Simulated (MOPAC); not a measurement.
# C2H4AlCl (SMILES C=[CH][AlH][Cl]): MNDO, part 2 of 2

MOPAC 23.2.5.

## Step 3: The doublet cation: the energy at MNDO

Contents of run.mop:

```
MNDO DOUBLET CHARGE=1 DISP 1SCF AUX(PRECISION=9) THREADS=1


C     -0.329143 +1     1.349134 +1    -0.294132 +1
C      0.392943 +1     0.387737 +1     0.301069 +1
Al     0.258651 +1    -1.380790 +1     0.195560 +1
Cl    -1.217489 +1    -2.254799 +1    -1.004459 +1
H     -1.158979 +1     1.156419 +1    -0.974548 +1
H     -0.143810 +1     2.414652 +1    -0.144991 +1
H      1.204700 +1     0.717445 +1     0.966311 +1
H      1.091194 +1    -2.276131 +1     0.875710 +1
```

Started as:

```
$ mopac run.mop
```

run.out:

```text
MOPAC v23.2.5
MNDO CALCULATION RESULTS

 *  MNDO       - The MNDO Hamiltonian to be used
 *  DOUBLET    - SPIN STATE DEFINED AS A DOUBLET
 *
 *
 *
 *                 CHARGE ON SYSTEM = +1
 *
 *
 *
 *  1SCF       - DO 1 SCF AND THEN STOP
 *  THREADS=1  - MULTI-THREADING NOT USED
 *  AUX        - OUTPUT AUXILIARY INFORMATION
 *  DISP       - PRINT DISPERSION AND HYDROGEN BOND ENERGIES
MNDO DOUBLET CHARGE=1 DISP 1SCF AUX(PRECISION=9) THREADS=1

   ATOM   CHEMICAL          X               Y               Z
  NUMBER   SYMBOL      (ANGSTROMS)     (ANGSTROMS)     (ANGSTROMS)

     1       C         -0.32914300  *   1.34913400  *  -0.29413200  *
     2       C          0.39294300  *   0.38773700  *   0.30106900  *
     3      Al          0.25865100  *  -1.38079000  *   0.19556000  *
     4      Cl         -1.21748900  *  -2.25479900  *  -1.00445900  *
     5       H         -1.15897900  *   1.15641900  *  -0.97454800  *
     6       H         -0.14381000  *   2.41465200  *  -0.14499100  *
     7       H          1.20470000  *   0.71744500  *   0.96631100  *
     8       H          1.09119400  *  -2.27613100  *   0.87571000  *

          CARTESIAN COORDINATES

    NO.       ATOM           X           Y           Z

     1         C         -0.3291      1.3491     -0.2941
     2         C          0.3929      0.3877      0.3011
     3        Al          0.2587     -1.3808      0.1956
     4        Cl         -1.2175     -2.2548     -1.0045
     5         H         -1.1590      1.1564     -0.9745
     6         H         -0.1438      2.4147     -0.1450
     7         H          1.2047      0.7174      0.9663
     8         H          1.0912     -2.2761      0.8757

           Empirical Formula: C2 H4 Al Cl  =     8 atoms

      MOLECULAR POINT GROUP   :   Cs

 DOUBLET STATE CALCULATION

          UHF CALCULATION, NO. OF ALPHA ELECTRONS =   11
                           NO. OF BETA  ELECTRONS =   10

 -------------------------------------------------------------------------------
 MNDO DOUBLET CHARGE=1 DISP 1SCF AUX(PRECISION=9) THREADS=1

     1SCF WAS SPECIFIED, SO BFGS WAS NOT USED
     SCF FIELD WAS ACHIEVED

                              MNDO CALCULATION

          FINAL HEAT OF FORMATION =        197.97646 KCAL/MOL =     828.33352 KJ/MOL

          TOTAL ENERGY            =     -16285.48642 KCAL/MOL = ELECTRONIC ENERGY + CORE-CORE REPULSION
          ENERGY OF ATOMS         =      16483.46289 KCAL/MOL
                              SUM =        197.97646 KCAL/MOL
          DISPERSION ENERGY       =          0.00000 KCAL/MOL
                              SUM =        197.97646 KCAL/MOL = FINAL HEAT OF FORMATION

          TOTAL ENERGY            =       -706.20553 EV
          ELECTRONIC ENERGY       =      -1737.05772 EV
          CORE-CORE REPULSION     =       1030.85219 EV
          COSMO AREA              =        124.82 SQUARE ANGSTROMS
          COSMO VOLUME            =        115.08 CUBIC ANGSTROMS

          IONIZATION POTENTIAL    =         16.055820 EV
          ALPHA SOMO LUMO (EV)    =        -16.086 -7.543
          BETA  SOMO LUMO (EV)    =        -16.056 -9.617
          NO. OF ALPHA ELECTRONS  =         11
          NO. OF BETA  ELECTRONS  =         10
          MOLECULAR WEIGHT        =         90.4881         POINT GROUP:  Cs

          MOLECULAR DIMENSIONS (Angstroms)

            Atom       Atom       Distance
            H     8    H     6     4.95686
            H     7   Cl     4     3.91573
            H     5   Cl     4     0.00709

          SCF CALCULATIONS        =          1

          WALL-CLOCK TIME         =      0.016 SECONDS
          COMPUTATION TIME        =      0.012 SECONDS

   ATOM   CHEMICAL          X               Y               Z
  NUMBER   SYMBOL      (ANGSTROMS)     (ANGSTROMS)     (ANGSTROMS)

     1       C         -0.32914300  *   1.34913400  *  -0.29413200  *
     2       C          0.39294300  *   0.38773700  *   0.30106900  *
     3      Al          0.25865100  *  -1.38079000  *   0.19556000  *
     4      Cl         -1.21748900  *  -2.25479900  *  -1.00445900  *
     5       H         -1.15897900  *   1.15641900  *  -0.97454800  *
     6       H         -0.14381000  *   2.41465200  *  -0.14499100  *
     7       H          1.20470000  *   0.71744500  *   0.96631100  *
     8       H          1.09119400  *  -2.27613100  *   0.87571000  *

                             CARTESIAN COORDINATES

   1    C       -0.329143000     1.349134000    -0.294132000
   2    C        0.392943000     0.387737000     0.301069000
   3   Al        0.258651000    -1.380790000     0.195560000
   4   Cl       -1.217489000    -2.254799000    -1.004459000
   5    H       -1.158979000     1.156419000    -0.974548000
   6    H       -0.143810000     2.414652000    -0.144991000
   7    H        1.204700000     0.717445000     0.966311000
   8    H        1.091194000    -2.276131000     0.875710000

           Empirical Formula: C2 H4 Al Cl  =     8 atoms

      MOLECULAR POINT GROUP   :   Cs

          ALPHA EIGENVALUES
 -43.85296 -29.91402 -28.62816 -22.98903 -21.98006 -19.86411 -18.85131 -18.39665
 -17.36911 -16.74159 -16.08631  -7.54276  -4.98734  -4.73383  -3.47474  -2.65473
  -2.48859  -2.09987  -1.74181  -1.29163

           BETA EIGENVALUES
 -42.53672 -29.26156 -28.60547 -22.76644 -21.69829 -19.82286 -18.22719 -17.36962
 -16.71788 -16.05582  -9.61694  -5.92087  -4.88210  -4.41873  -3.41209  -2.50965
  -2.29054  -1.72239  -1.56343  -1.04891

              NET ATOMIC CHARGES AND DIPOLE CONTRIBUTIONS

  ATOM NO.   TYPE          CHARGE      No. of ELECS.   s-Pop       p-Pop
    1          C           0.300954        3.6990     1.27439     2.42465
    2          C          -0.082632        4.0826     1.32772     2.75491
    3         Al           0.930015        2.0700     0.89257     1.17742
    4         Cl          -0.308688        7.3087     1.98288     5.32581
    5          H           0.115933        0.8841     0.88407
    6          H           0.108516        0.8915     0.89148
    7          H           0.114257        0.8857     0.88574
    8          H          -0.178356        1.1784     1.17836
 DIPOLE           X         Y         Z       TOTAL
 POINT-CHG.     3.162     8.223     2.547     9.171
 HYBRID        -0.162     1.191    -0.134     1.209
 SUM            3.000     9.414     2.413    10.171

          ATOMIC ORBITAL ELECTRON POPULATIONS

     Atom    s        px        py        pz
    1  C   1.27439   0.77405   0.98077   0.66983
    2  C   1.32772   0.81946   1.20761   0.72784
    3 Al   0.89257   0.37814   0.51410   0.28518
    4 Cl   1.98288   1.69002   1.87363   1.76216
    5  H   0.88407
    6  H   0.89148
    7  H   0.88574
    8  H   1.17836

                    (SZ)    =    0.500000
                    (S**2)  =    0.753421

          ATOMIC ORBITAL SPIN POPULATIONS

    Atom   Total    s     px     py     pz
         Atomic
    1  C  0.4991  0.019  0.190  0.013  0.276
    2  C  0.5909  0.024  0.225  0.017  0.325
    3 Al -0.0201 -0.007  0.001 -0.017  0.002
    4 Cl  0.0097  0.000  0.005 -0.002  0.007
    5  H -0.0242 -0.024
    6  H -0.0239 -0.024
    7  H -0.0276 -0.028
    8  H -0.0038 -0.004

 *                    *
 * JOB ENDED NORMALLY *
 *                    *

 TOTAL JOB TIME:             0.02 SECONDS

 == MOPAC DONE ==
```

Run time: 0.04 s. Hardware: 1 thread of Intel Xeon Platinum 8259CL at 2.50GHz (Skylake/Cascade Lake), shared host.

## Step 4: Outcome

What follows sums up all 2 parts.

Level: MNDO.

| quantity | value |
| --- | --- |
| run 2, MNDO: heat of formation | -33.9 kcal/mol |
| run 2, MNDO: lowest harmonic wavenumber | 79 cm⁻¹ |
| run 2, MNDO: highest harmonic wavenumber | 3414 cm⁻¹ |
| run 2, MNDO: zero-point energy | 139.8 kJ/mol |
| doublet cation: total energy | -25.95257 Eh |
| doublet cation: HOMO energy (over α and β) | -16.06 eV |
| doublet cation: LUMO energy (over α and β) | -9.62 eV |
| doublet cation: heat of formation | 198.0 kcal/mol |
| doublet cation: ⟨S²⟩ | 0.753 |
| vertical ionisation energy (to the doublet cation) | 10.056 eV |

What this shows: The vertical ionisation energy comes to 10.06 eV (232 kcal/mol). All 18 modes (run 2, MNDO) are real, so the shape is a minimum at this level.
